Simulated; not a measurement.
# TlTe3P: one candidate structure, part 3 of 3

Aim: relax TlTe3P from this start, hexagonal perovskite (2H) type (P6_3/mmc, No. 194), and see where it ends.

DFT PBE, scalar-relativistic, plane waves, PAW.

## Step 4: Full relaxation (candidate A)

Input file input.yaml:

```yaml
crystal:
  lattice:
    - [7.1930121551, 0.0, 0.0]
    - [-3.5965060775, 6.229331256, 0.0]
    - [0.0, 0.0, 6.6745754117]
  atoms:
    - { symbol: Tl, position: [0.3333333333, 0.6666666667, 0.75] }
    - { symbol: Tl, position: [0.6666666667, 0.3333333333, 0.25] }
    - { symbol: Te, position: [0.1728191941, 0.3456383882, 0.25] }
    - { symbol: Te, position: [0.8271808059, 0.1728191941, 0.75] }
    - { symbol: Te, position: [0.8271808059, 0.6543616118, 0.75] }
    - { symbol: Te, position: [0.1728191941, 0.8271808059, 0.25] }
    - { symbol: Te, position: [0.6543616118, 0.8271808059, 0.25] }
    - { symbol: Te, position: [0.3456383882, 0.1728191941, 0.75] }
    - { symbol: P, position: [0.0, 0.0, 0.5] }
    - { symbol: P, position: [0.0, 0.0, 0.0] }
basis:
  ecutwfc: 420
kpoints:
  mp_grid: { grid: [6, 6, 6] }
hamiltonian:
  xc: pbe
scf:
  occupations: { method: gaussian, width: 0.1 }
output:
  forces: true
  stress: true
  eigenvalues: true
relax:
  adjacent_minimum: "off"
  f_tol: 0.01
  max_steps: 80
  cell: { stress_tol: 0.05 }
```

The run is started by

```
$ dft run input.yaml --threads 1 --pin off --max-ram 2560MiB --backend cpu --events-out ev --progress --plain --runs-dir out
```

The program printed:

```text
Warning: RAYON_NUM_THREADS=1 ignored (pool sized by the plan → 1); use --threads N
Engine: dft, x86_64-unknown-linux-gnu
Pseudopotentials: kind: paw
Pseudopotential: Tl, paw, valence charge 13, recommended cutoff 420 eV (normal), Tl.paw
Pseudopotential: Te, paw, valence charge 16, recommended cutoff 420 eV (normal), Te.paw
Pseudopotential: P, paw, valence charge 5, recommended cutoff 420 eV (normal), P.paw
Functional definition: PBE
  parameter kappa = 0.804
  parameter beta = 0.06672455060314922
  exchange = pbe_x(kappa = kappa, mu = beta*pi^2/3)
  correlation = pbe_c(beta = beta)
Crystal: 10 atoms, lattice volume = 299.072 Å³
Basis set: ecut = 420 eV, 5867 PW (Γ), exchange–correlation on 100×100×90 points (8 copies of the dense FFT grid, shifted against one another)
Bands: 80, of which v1, the nominal top of the filled ones, is band 66 counted from 1 (65 counted from 0)
Symmetry: 24 space group operations
Space group: P63/mmc (ITA 194), of the structure as read, at distance tolerance 6.7e-5 Å
k-points: 28 of 216
Non-local potential: Tl, projectors of the file, l = 0: 2, l = 1: 2, l = 2: 2, l = 3: 1
Non-local potential: Te, projectors of the file, l = 0: 2, l = 1: 2, l = 2: 2, l = 3: 2
Non-local potential: P, projectors of the file, l = 0: 2, l = 1: 2, l = 2: 2
PAW form: soft (Blöchl's): semilocal exchange-correlation on the pseudo side does not see the compensation charge
PAW one-centre angular grid: Tl, 590 points (default); XC on 64 Gauss nodes
PAW one-centre angular grid: Te, 590 points (default); XC on 64 Gauss nodes
PAW one-centre angular grid: P, 110 points (default); XC on 64 Gauss nodes
Initial density: superposition of atomic densities (neutral atoms: chi_scale 0, normalization atom), corrected by the library's trained network
Initial wavefunctions: pseudopotential atomic-orbital guess
Functional: x = pbe(κ = 0.804, μ = 0.2195149727645171), c = pbe(β = 0.06672455060314922)
SCF iter   1: F=—  HF=-66278.520897 eV  |F-HF|=—  |Δ(HF+E_count)|=         —  Δρ=2.01e-3  dr2=1.40e-2  ethr=1.77e-3  ⟨swp⟩=8.1  Hψ=9526  notcnv=0  defer=11
preconditioner: auto → Kerker (q_TF=auto, 2.381 Å⁻¹)  [metal: Δε(μ)=0.002 eV  Ē_g=9.636 eV  σ=0.100 eV  W_gap=0.01  n_scr=70 (ndim 8)  ℏωp=18.2 eV  f_vac=0.004  D(μ)=9.53/eV (n_scr^D=70)]
SCF iter   2: F=—  HF=-66278.516785 eV  |F-HF|=—  |Δ(HF+E_count)|=   4.11e-3  Δρ=1.22e-3  dr2=6.89e-3  ethr=1.06e-5  ⟨swp⟩=3.9  Hψ=4941  notcnv=0  defer=19
SCF iter   3: F=—  HF=-66278.516915 eV  |F-HF|=—  |Δ(HF+E_count)|=   1.30e-4  Δρ=3.82e-4  dr2=7.46e-4  ethr=5.22e-6  ⟨swp⟩=2.2  Hψ=3119  notcnv=0  defer=19
SCF iter   4: F=—  HF=-66278.516717 eV  |F-HF|=—  |Δ(HF+E_count)|=   1.98e-4  Δρ=1.80e-4  dr2=1.56e-4  ethr=5.65e-7  ⟨swp⟩=2.5  Hψ=3715  notcnv=0  defer=19
SCF iter   5: F=—  HF=-66278.516718 eV  |F-HF|=—  |Δ(HF+E_count)|=   8.12e-7  Δρ=5.71e-5  dr2=1.29e-5  ethr=1.18e-7  ⟨swp⟩=2.6  Hψ=3946  notcnv=0  defer=19
SCF iter   6: F=—  HF=-66278.516677 eV  |F-HF|=—  |Δ(HF+E_count)|=   4.05e-5  Δρ=1.20e-5  dr2=6.68e-7  ethr=9.81e-9  ⟨swp⟩=2.0  Hψ=3091  notcnv=0  defer=19
SCF iter   7: F=-66278.516677 eV  HF=-66278.516677 eV  |F-HF|=1.88e-8  |Δ(HF+E_count)|=   3.13e-7  Δρ=4.27e-6  dr2=6.79e-8  ethr=7.58e-11  ⟨swp⟩=10.9  Hψ=10385  notcnv=0
SCF 1 converged in 7 iterations: F = -66278.516677 eV  dr2 = 6.79e-8
relax step   1: F+E_penalty+E_count = -66278.51667742 eV  Δ(F+E_penalty+E_count) = +0.000e0 eV  max|allowed force component| = 7.373e-2 eV/Å  Δτ_max = 0.0000 Å  P = +0.285 GPa  Ω = 299.072 Å³  (7 SCF iters, dr2 threshold 1.00e-7 eV, accepted)
Crystal: 10 atoms, lattice volume = 300.391 Å³
Initial density: handed on by an earlier stage of this run
Initial wavefunctions: those handed on with the density
iter 1 solved again at ethr=9.57e-7 eV; its pass at ethr=3.10e-3 eV (dr2=1.26e-3 eV) is discarded
SCF iter   1: F=—  HF=-66278.526729 eV  |F-HF|=—  |Δ(HF+E_count)|=         —  Δρ=5.81e-4  dr2=1.21e-3  ethr=9.57e-7  ⟨swp⟩=2.4  Hψ=11979  notcnv=0
preconditioner: auto → Kerker (q_TF=auto, 2.379 Å⁻¹)  [metal: Δε(μ)=0.019 eV  Ē_g=9.614 eV  σ=0.100 eV  W_gap=0.11  n_scr=70 (ndim 8)  ℏωp=18.2 eV  f_vac=0.000  D(μ)=10.25/eV (n_scr^D=70)]
SCF iter   2: F=—  HF=-66278.526622 eV  |F-HF|=—  |Δ(HF+E_count)|=   1.07e-4  Δρ=3.79e-4  dr2=5.77e-4  ethr=9.19e-7  ⟨swp⟩=1.0  Hψ=2240  notcnv=0
SCF iter   3: F=—  HF=-66278.526490 eV  |F-HF|=—  |Δ(HF+E_count)|=   1.32e-4  Δρ=6.86e-5  dr2=2.25e-5  ethr=4.37e-7  ⟨swp⟩=2.2  Hψ=3075  notcnv=0
SCF iter   4: F=—  HF=-66278.526495 eV  |F-HF|=—  |Δ(HF+E_count)|=   4.43e-6  Δρ=2.29e-5  dr2=2.50e-6  ethr=1.70e-8  ⟨swp⟩=2.0  Hψ=2911  notcnv=0
SCF iter   5: F=-66278.526496 eV  HF=-66278.526496 eV  |F-HF|=2.75e-8  |Δ(HF+E_count)|=   7.96e-7  Δρ=5.76e-6  dr2=1.43e-7  ethr=5.84e-10  ⟨swp⟩=7.8  Hψ=9665  notcnv=0
SCF 2 converged in 5 iterations: F = -66278.526496 eV  dr2 = 1.43e-7
relax step   2: F+E_penalty+E_count = -66278.52649563 eV  Δ(F+E_penalty+E_count) = -9.818e-3 eV  max|allowed force component| = 2.890e-2 eV/Å  Δτ_max = 0.0093 Å  P = -0.103 GPa  Ω = 300.391 Å³  energy of the carried Pulay correction = -2.341e-4 eV  (5 SCF iters, dr2 threshold 7.71e-7 eV, accepted)
Crystal: 10 atoms, lattice volume = 300.162 Å³
Basis set: ecut = 420 eV, 5831 PW (Γ), exchange–correlation on 100×100×90 points (8 copies of the dense FFT grid, shifted against one another)
iter 1 solved again at ethr=6.33e-8 eV; its pass at ethr=3.10e-3 eV (dr2=8.35e-5 eV) is discarded
SCF iter   1: F=—  HF=-66278.527304 eV  |F-HF|=—  |Δ(HF+E_count)|=         —  Δρ=1.17e-4  dr2=3.27e-5  ethr=6.33e-8  ⟨swp⟩=3.0  Hψ=10429  notcnv=0
preconditioner: auto → Kerker (q_TF=auto, 2.379 Å⁻¹)  [metal: Δε(μ)=0.009 eV  Ē_g=9.624 eV  σ=0.100 eV  W_gap=0.05  n_scr=70 (ndim 8)  ℏωp=18.2 eV  f_vac=0.001  D(μ)=10.09/eV (n_scr^D=70)]
SCF iter   2: F=—  HF=-66278.527264 eV  |F-HF|=—  |Δ(HF+E_count)|=   4.01e-5  Δρ=7.11e-5  dr2=1.23e-5  ethr=2.47e-8  ⟨swp⟩=1.0  Hψ=2240  notcnv=0
SCF iter   3: F=—  HF=-66278.527264 eV  |F-HF|=—  |Δ(HF+E_count)|=   6.20e-8  Δρ=8.17e-6  dr2=2.96e-7  ethr=9.33e-9  ⟨swp⟩=2.9  Hψ=4054  notcnv=0
SCF iter   4: F=-66278.527264 eV  HF=-66278.527264 eV  |F-HF|=5.14e-9  |Δ(HF+E_count)|=   7.83e-8  Δρ=3.00e-6  dr2=6.81e-8  ethr=5.72e-11  ⟨swp⟩=7.5  Hψ=9421  notcnv=0
SCF 3 converged in 4 iterations: F = -66278.527264 eV  dr2 = 6.81e-8
relax step   3: F+E_penalty+E_count = -66278.52726396 eV  Δ(F+E_penalty+E_count) = -7.683e-4 eV  max|allowed force component| = 1.164e-2 eV/Å  Δτ_max = 0.0031 Å  P = -0.053 GPa  Ω = 300.162 Å³  energy of the carried Pulay correction = -1.934e-4 eV  (4 SCF iters, dr2 threshold 7.55e-8 eV, accepted)
Crystal: 10 atoms, lattice volume = 299.689 Å³
iter 1 solved again at ethr=5.03e-8 eV; its pass at ethr=3.10e-3 eV (dr2=6.64e-5 eV) is discarded
SCF iter   1: F=—  HF=-66278.527587 eV  |F-HF|=—  |Δ(HF+E_count)|=         —  Δρ=9.29e-5  dr2=2.44e-5  ethr=5.03e-8  ⟨swp⟩=3.0  Hψ=10290  notcnv=0
preconditioner: auto → Kerker (q_TF=auto, 2.380 Å⁻¹)  [metal: Δε(μ)=0.010 eV  Ē_g=9.632 eV  σ=0.100 eV  W_gap=0.06  n_scr=70 (ndim 8)  ℏωp=18.2 eV  f_vac=0.000  D(μ)=9.95/eV (n_scr^D=70)]
SCF iter   2: F=—  HF=-66278.527593 eV  |F-HF|=—  |Δ(HF+E_count)|=   5.92e-6  Δρ=5.76e-5  dr2=1.05e-5  ethr=1.85e-8  ⟨swp⟩=1.0  Hψ=2240  notcnv=0
SCF iter   3: F=—  HF=-66278.527552 eV  |F-HF|=—  |Δ(HF+E_count)|=   4.10e-5  Δρ=8.93e-6  dr2=6.46e-7  ethr=7.95e-9  ⟨swp⟩=2.2  Hψ=2863  notcnv=0
SCF iter   4: F=—  HF=-66278.527552 eV  |F-HF|=—  |Δ(HF+E_count)|=   7.89e-9  Δρ=3.52e-6  dr2=1.13e-7  ethr=4.90e-10  ⟨swp⟩=2.1  Hψ=2718  notcnv=0
SCF iter   5: F=-66278.527552 eV  HF=-66278.527552 eV  |F-HF|=1.92e-9  |Δ(HF+E_count)|=   5.33e-9  Δρ=9.69e-7  dr2=6.23e-9  ethr=1.59e-11  ⟨swp⟩=7.2  Hψ=9338  notcnv=0
SCF 4 converged in 5 iterations: F = -66278.527552 eV  dr2 = 6.23e-9
relax step   4: F+E_penalty+E_count = -66278.52755200 eV  Δ(F+E_penalty+E_count) = -2.880e-4 eV  max|allowed force component| = 2.149e-4 eV/Å  Δτ_max = 0.0016 Å  P = +0.012 GPa  Ω = 299.689 Å³  energy of the carried Pulay correction = -1.096e-4 eV  (5 SCF iters, dr2 threshold 2.10e-8 eV, accepted)
Initial wavefunctions: pseudopotential atomic-orbital guess (no wavefunctions were taken with the density)
iter 1 solved again at ethr=5.26e-7 eV; its pass at ethr=3.10e-3 eV (dr2=6.94e-4 eV) is discarded
SCF iter   1: F=—  HF=-66278.527228 eV  |F-HF|=—  |Δ(HF+E_count)|=         —  Δρ=1.08e-4  dr2=8.07e-7  ethr=5.26e-7  ⟨swp⟩=4.0  Hψ=14639  notcnv=0
eigensolver tolerance schedule: the retry pair's looser diagonalisation over-reported the residual by 858.74 of it (diagonalisation noise at 0.17 of the residual, at the tolerance the schedule requests for it); recorded, not acted on — ethr = c·dr2/N_el stays at c = 1.0e-1
preconditioner: auto → Kerker (q_TF=auto, 2.380 Å⁻¹)  [metal: Δε(μ)=0.010 eV  Ē_g=9.632 eV  σ=0.100 eV  W_gap=0.06  n_scr=70 (ndim 8)  ℏωp=18.2 eV  f_vac=0.001  D(μ)=9.95/eV (n_scr^D=70)]
SCF iter   2: F=—  HF=-66278.527560 eV  |F-HF|=—  |Δ(HF+E_count)|=   3.32e-4  Δρ=5.48e-5  dr2=2.09e-7  ethr=6.12e-10  ⟨swp⟩=3.1  Hψ=4572  notcnv=0
SCF iter   3: F=—  HF=-66278.527687 eV  |F-HF|=—  |Δ(HF+E_count)|=   1.27e-4  Δρ=2.49e-6  dr2=4.61e-9  ethr=1.58e-10  ⟨swp⟩=2.0  Hψ=2749  notcnv=0
SCF iter   4: F=—  HF=-66278.527687 eV  |F-HF|=—  |Δ(HF+E_count)|=   2.12e-7  Δρ=4.22e-7  dr2=1.07e-9  ethr=3.49e-12  ⟨swp⟩=2.3  Hψ=4043  notcnv=0
SCF iter   5: F=—  HF=-66278.527687 eV  |F-HF|=—  |Δ(HF+E_count)|=  1.75e-10  Δρ=1.47e-7  dr2=2.16e-10  ethr=1.00e-12  ⟨swp⟩=3.0  Hψ=4260  notcnv=0
SCF iter   6: F=-66278.527687 eV  HF=-66278.527687 eV  |F-HF|=0.00e0  |Δ(HF+E_count)|=  4.37e-11  Δρ=7.69e-8  dr2=2.76e-11  ethr=1.00e-12  ⟨swp⟩=7.3  Hψ=9035  notcnv=0
SCF 5 converged in 6 iterations: F = -66278.527687 eV  dr2 = 2.76e-11
relax step   5: F+E_penalty+E_count = -66278.52768748 eV  Δ(F+E_penalty+E_count) = -1.355e-4 eV  max|allowed force component| = 1.763e-4 eV/Å  Δτ_max = 0.0000 Å  P = +0.012 GPa  Ω = 299.689 Å³  stress off target by 1.22e-2 GPa  SCF on the basis re-selected at this cell (its energy is not comparable with the rows above)  (6 SCF iters)
basis re-selected at this cell: Δ(F+E_penalty+E_count) = -1.355e-4 eV, ΔP = -0.000 GPa vs the last step (what re-selecting the basis moved, of the pressure what is left beyond the Pulay correction that the steps carried, after the strain that the cell walked since its last selection, with what the two solves' SCF thresholds leave and, on support functions, any second-order correction that the steps lacked; it is no measure of the basis error at this ecutwfc). This SCF's stress stands 1.22e-2 GPa from its target on what of the cell is left free (relax.cell.stress_tol is 5.00e-2 GPa) and its largest allowed force component is 1.76e-4 eV/Å (relax.f_tol is 1.00e-2 eV/Å): within both
SCF converged after 6 iterations
Free energy (F): -66278.527687 eV
Harris-Foulkes:  -66278.527687 eV  (|F-HF|=0.00e0)
Internal energy: -66278.477949 eV  (E = F + TS)
E sigma→0 (E₀):  -66278.502818 eV
Entropy (-TS):   -0.049739 eV (-4.974 meV/atom)
Fermi energy:    8.488016 eV
--- Per-component energies (eV) ---
  E_band       = -1563.880428
  E_kinetic    = 1882.797714
  E_local      = -9580.618511  (includes V_loc(G=0)·N_el)
  E_nonlocal   = -1160.156491
  E_hartree    = 5577.896955
  E_xc         = -1327.527182
  E_vxc        = -1026.702673  (∫ρ·V_xc dr)
  E_paw        = -49437.401605  (= ΣΔE_a)
  E_vpaw       = -2834.993430  (= ΣTr[D̂ρ^β])
  E_aug_tail   = -0.001004  (compensation charges beyond the density's cutoff)
  E_ewald      = -12233.467824
  E_smearing   = -0.049739  (= −TS)
  E_closure    = -0.000000  (closes the sum)
  Σ components = -66278.527687   (vs F -66278.527687, Δ=0.00e0)
--- Forces (eV/Å), atoms counted from 1 ---
  atom   1  Tl    -0.00000000    -0.00000000    -0.00000000
  atom   2  Tl     0.00000000     0.00000000     0.00000000
  atom   3  Te    -0.00000000    -0.00017633    -0.00000000
  atom   4  Te     0.00015271    -0.00008817     0.00000000
  atom   5  Te     0.00000000     0.00017633     0.00000000
  atom   6  Te    -0.00015271     0.00008817     0.00000000
  atom   7  Te     0.00015271     0.00008817     0.00000000
  atom   8  Te    -0.00015271    -0.00008817    -0.00000000
  atom   9  P     -0.00000000    -0.00000000     0.00000000
  atom  10  P     -0.00000000     0.00000000     0.00000000
  max |Σ_I F_I| component: 2.39e-18 eV/Å
--- Stress (GPa, compression-positive) ---
        0.012156      -0.000000       0.000000
       -0.000000       0.012156      -0.000000
        0.000000      -0.000000       0.011215
  P = ⅓ Tr σ = 0.0118 GPa (0.118 kbar)
--- Band table (eV; the first three rows and the last of 28) ---
  k-point 0: bands = ["-28.2191", "-28.2173", "-28.2057", "-28.2057", "-28.2052", "-28.2052", "-28.2026", "-28.1987", "-28.1964", "-28.1964", "-28.1947", "-28.1947", "-28.1651", "-28.1651", "-28.1650", "-28.1650", "-28.1513", "-28.1509", "-28.1028", "-28.1028", "-28.1021", "-28.1012", "-28.1008", "-28.1004", "-28.1004", "-28.0987", "-28.0987", "-28.0984", "-28.0984", "-28.0976", "-5.2064", "-3.0471", "-2.6238", "-2.6238", "-2.4404", "-2.4404", "-2.4345", "-2.4234", "-2.4234", "-2.4133", "-2.4133", "-2.2688", "-2.0396", "-2.0396", "-1.8541", "-1.4966", "-1.4966", "-0.6678", "2.3366", "3.5048", "3.9545", "4.1864", "4.1864", "4.6936", "4.6936", "4.8509", "4.8509", "5.9186", "6.6871", "7.5468", "7.5660", "7.5660", "7.5734", "7.5734", "8.3430", "8.9278", "8.9278", "9.1983", "9.5123", "10.6856", "11.1338", "11.1338", "12.1434", "12.1434", "12.7969", "12.8496", "13.0133", "13.0873", "13.0873", "13.6655"]
  k-point 1: bands = ["-28.2190", "-28.2174", "-28.2057", "-28.2057", "-28.2052", "-28.2052", "-28.2023", "-28.1990", "-28.1963", "-28.1963", "-28.1948", "-28.1948", "-28.1651", "-28.1651", "-28.1650", "-28.1650", "-28.1513", "-28.1509", "-28.1027", "-28.1027", "-28.1018", "-28.1012", "-28.1008", "-28.1007", "-28.1007", "-28.0986", "-28.0986", "-28.0983", "-28.0983", "-28.0979", "-5.1232", "-3.3652", "-2.6106", "-2.6106", "-2.4572", "-2.4572", "-2.4337", "-2.4198", "-2.4198", "-2.4079", "-2.4079", "-2.3998", "-2.0106", "-2.0106", "-1.5373", "-1.5373", "-1.4152", "-0.6444", "2.4792", "3.3336", "3.7741", "3.9843", "3.9843", "4.5523", "4.5523", "5.3026", "5.3026", "6.1482", "6.3437", "7.4617", "7.4617", "7.6154", "7.7795", "7.7795", "8.4061", "8.7583", "8.7583", "9.4122", "9.6614", "10.4201", "11.2326", "11.2326", "11.8843", "11.8843", "12.3362", "12.9525", "13.1962", "13.1962", "13.4689", "13.5556"]
  k-point 2: bands = ["-28.2187", "-28.2178", "-28.2056", "-28.2056", "-28.2053", "-28.2053", "-28.2016", "-28.1997", "-28.1960", "-28.1960", "-28.1951", "-28.1951", "-28.1650", "-28.1650", "-28.1650", "-28.1650", "-28.1512", "-28.1510", "-28.1024", "-28.1024", "-28.1013", "-28.1013", "-28.1011", "-28.1010", "-28.1009", "-28.0987", "-28.0984", "-28.0984", "-28.0982", "-28.0982", "-4.8764", "-3.9458", "-2.5771", "-2.5771", "-2.4922", "-2.4922", "-2.4364", "-2.4335", "-2.4120", "-2.4120", "-2.4039", "-2.4039", "-1.9241", "-1.9241", "-1.6474", "-1.6474", "-0.8950", "-0.6016", "2.8990", "3.1770", "3.4078", "3.8612", "3.8612", "4.2448", "4.2448", "4.9808", "6.1225", "6.1225", "7.2694", "7.4688", "7.4688", "7.8055", "7.8055", "7.9754", "8.3803", "8.3803", "8.5866", "9.1604", "9.9499", "10.2665", "11.3854", "11.4186", "11.4186", "11.5824", "11.5824", "12.8136", "13.4756", "13.4756", "13.5552", "13.5552"]
  k-point 27: bands = ["-28.2138", "-28.2138", "-28.2095", "-28.2095", "-28.2048", "-28.2048", "-28.1987", "-28.1987", "-28.1975", "-28.1975", "-28.1955", "-28.1955", "-28.1657", "-28.1657", "-28.1612", "-28.1612", "-28.1553", "-28.1553", "-28.1023", "-28.1023", "-28.1011", "-28.1011", "-28.1009", "-28.1009", "-28.0996", "-28.0996", "-28.0993", "-28.0993", "-28.0981", "-28.0981", "-4.2729", "-4.2729", "-2.7373", "-2.7373", "-2.4922", "-2.4922", "-2.4308", "-2.4308", "-2.4176", "-2.4176", "-2.3881", "-2.3881", "-2.3599", "-2.3599", "-1.9414", "-1.9414", "0.2119", "0.2119", "2.6188", "2.6188", "3.8129", "3.8129", "4.4645", "4.4645", "5.0973", "5.0973", "6.2794", "6.2794", "7.0401", "7.0401", "7.3734", "7.3734", "7.7950", "7.7950", "7.8977", "7.8977", "8.3431", "8.3431", "10.2275", "10.2275", "11.1764", "11.1764", "11.2463", "11.2463", "11.9194", "11.9194", "12.5269", "12.5269", "12.9267", "12.9267"]
--- Relaxed structure (4 steps of the walk, 4 accepted, 1 SCFs on fresh bases) ---
  F+E_penalty+E_count = -66278.52768748 eV   max|allowed force component| = 1.763e-4 eV/Å   (the final SCF, on the basis selected at the relaxed cell)
  cell:  # Å, volume = 299.6889 Å³
    - [7.2451922461925164, -2.907702926480333e-11, 0.0]
    - [-3.6225961230710766, 6.274520540519297, 0.0]
    - [0.0, 0.0, 6.592348507256464]
  atoms:
    - { symbol: Tl, position: [0.33333333333333326, 0.6666666666666667, 0.7500000000000001] }
    - { symbol: Tl, position: [0.6666666666666667, 0.3333333333333333, 0.25000000000000006] }
    - { symbol: Te, position: [0.17318962607069535, 0.3463792521413907, 0.25000000000000006] }
    - { symbol: Te, position: [0.8268103739293046, 0.17318962607069535, 0.7500000000000001] }
    - { symbol: Te, position: [0.8268103739293045, 0.6536207478586092, 0.7500000000000001] }
    - { symbol: Te, position: [0.17318962607069535, 0.8268103739293045, 0.25000000000000006] }
    - { symbol: Te, position: [0.653620747858609, 0.8268103739293046, 0.25000000000000006] }
    - { symbol: Te, position: [0.34637925214139076, 0.17318962607069532, 0.7500000000000001] }
    - { symbol: P, position: [1.0641466927141507e-19, 9.224539967487269e-20, 0.5000000000000001] }
    - { symbol: P, position: [1.0641466927141507e-19, 9.224539967487269e-20, 1.3976504260890008e-36] }
```

Run time: 3.7 min. Hardware: 1 thread of Intel Xeon at 2.70GHz, shared host; peak memory 0.85 GiB.

Relaxation path:

```
step  E - E(step 1) (eV/cell)  largest force component (eV/Å)  pressure (GPa)  volume (Å³)
   1                   0.0000                          0.0737            0.29       299.07
   2                  -0.0098                          0.0289           -0.10       300.39
   3                  -0.0106                          0.0116           -0.05       300.16
   4                  -0.0109                          0.0002            0.01       299.69
   5                  -0.0110                          0.0002            0.01       299.69
```

Step 1 is the start. Step 5 repeats the geometry before it on a plane-wave basis chosen anew for that cell, so its energy need not be comparable with the rows above.

|  | before | after | change |
| --- | --- | --- | --- |
| a (Å) | 7.193 | 7.245 | +0.7 % |
| b (Å) | 7.193 | 7.245 | +0.7 % |
| c (Å) | 6.675 | 6.592 | -1.2 % |
| volume (Å³/atom) | 29.91 | 29.97 | +0.2 % |
| shortest distance (Å) | 2.724 | 2.728 | +0.1 % |
| space group (0.01 Å) | P6_3/mmc | P6_3/mmc | same |

Forces and stress were held to the start's 24 operations: a distortion of lower symmetry was not tested.

## Step 5: Results

What follows sums up all 3 parts.

Formation energies count from the elements, computed with the same settings in runs not shown here.

Rows marked E are candidates relaxed earlier by the same steps.

| candidate | start | space group at the end | atoms | volume (Å³/atom) | energy above the lowest (meV/atom) | gap on the mesh (eV) | formation energy (eV/atom) |
| --- | --- | --- | --- | --- | --- | --- | --- |
| A | hexagonal perovskite (2H) type (P6_3/mmc, No. 194) | P6_3/mmc | 10 | 29.97 | 0.0 | 0.00 | +0.090 |
| E1 | cubic perovskite type (Pm-3m, No. 221) | Pm-3m | 5 | 31.39 | 116.5 | 0.00 | +0.206 |
| E2 | BaTiO3 type (P4/mmm, No. 123) | Pm-3m | 5 | 31.39 | 116.5 | 0.00 | +0.206 |

In words: The lowest is A, in P6_3/mmc; E1 follows 116 meV/atom higher. Other structures, not tried here, may lie lower. The lowest formation energy here, +0.09 eV/atom, is positive, so the elements lie lower than the structures tried; another structure of the compound can lie lower. The runs treat Te, Tl without spin-orbit coupling.
